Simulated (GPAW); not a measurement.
The system is CsLi2.

```
Cs Li
1.0
     3.96633    0.00000    0.00000
    -1.98317    3.43495    0.00000
     0.00000    0.00000   10.02838
Cs Li
1 2
Direct
  0.00000 0.00000 0.00000
  0.33333 0.66667 0.34863
  0.33333 0.66667 0.65137
```

The cell was built by a generator and needn't be a form met in nature.

- Program: GPAW 26.7.0
- Task: relaxation of cell and atoms
- Functional: PBEsol
- Potentials or basis: PAW data sets generated in the run's folder for this functional
- Cutoff: 800 eV
- Basis: pw
- k mesh: 8 × 8 × 3
- Occupations: fermi-dirac, width 0.05 eV
- Spin: no spin polarisation

At the start: pressure -0.3 GPa; volume 45.54 Å³/atom.

Question: Where does the relaxation end?

Answer: Over 8 steps the energy falls by 4.3 meV/atom and the volume is 41.40 Å³/atom (-9.1 %); space group P-6m2 (No. 187, to 0.05 Å).

Step by step:
| step | energy change (eV) | largest force (eV/Å) | pressure (GPa) | volume (Å³) |
| --- | --- | --- | --- | --- |
| 1 | 0.0000 | 0.0124 | -0.32 | 136.63 |
| 2 | -0.0004 | 0.0122 | -0.32 | 136.45 |
| 3 | -0.0118 | 0.0156 | 0.07 | 124.11 |
| 4 | -0.0123 | 0.0093 | -0.01 | 126.10 |
| 5 | -0.0124 | 0.0097 | -0.01 | 125.90 |
| 6 | -0.0125 | 0.0104 | 0.02 | 124.94 |
| 7 | -0.0127 | 0.0090 | 0.04 | 124.32 |
| 8 | -0.0128 | 0.0051 | 0.03 | 124.21 |

Final structure:
```xyz
3
Lattice="3.8252 0.0000 0.0000 -1.9126 3.3127 0.0000 0.0000 0.0000 9.8021" Properties=species:S:1:pos:R:3 pbc="T T T"
Cs    0.0000    0.0000    0.0000
Li    0.0000    2.2085    3.4110
Li    0.0000    2.2085    6.3911
```

Caveat: the real-space grid changes only in steps as the cell moves.

Time and hardware: the PBEsol cell relaxation behind this (3 atoms in its input) took 3.3 min of wall time on one thread of Arm Neoverse V2. The host was shared, so the time is rough.
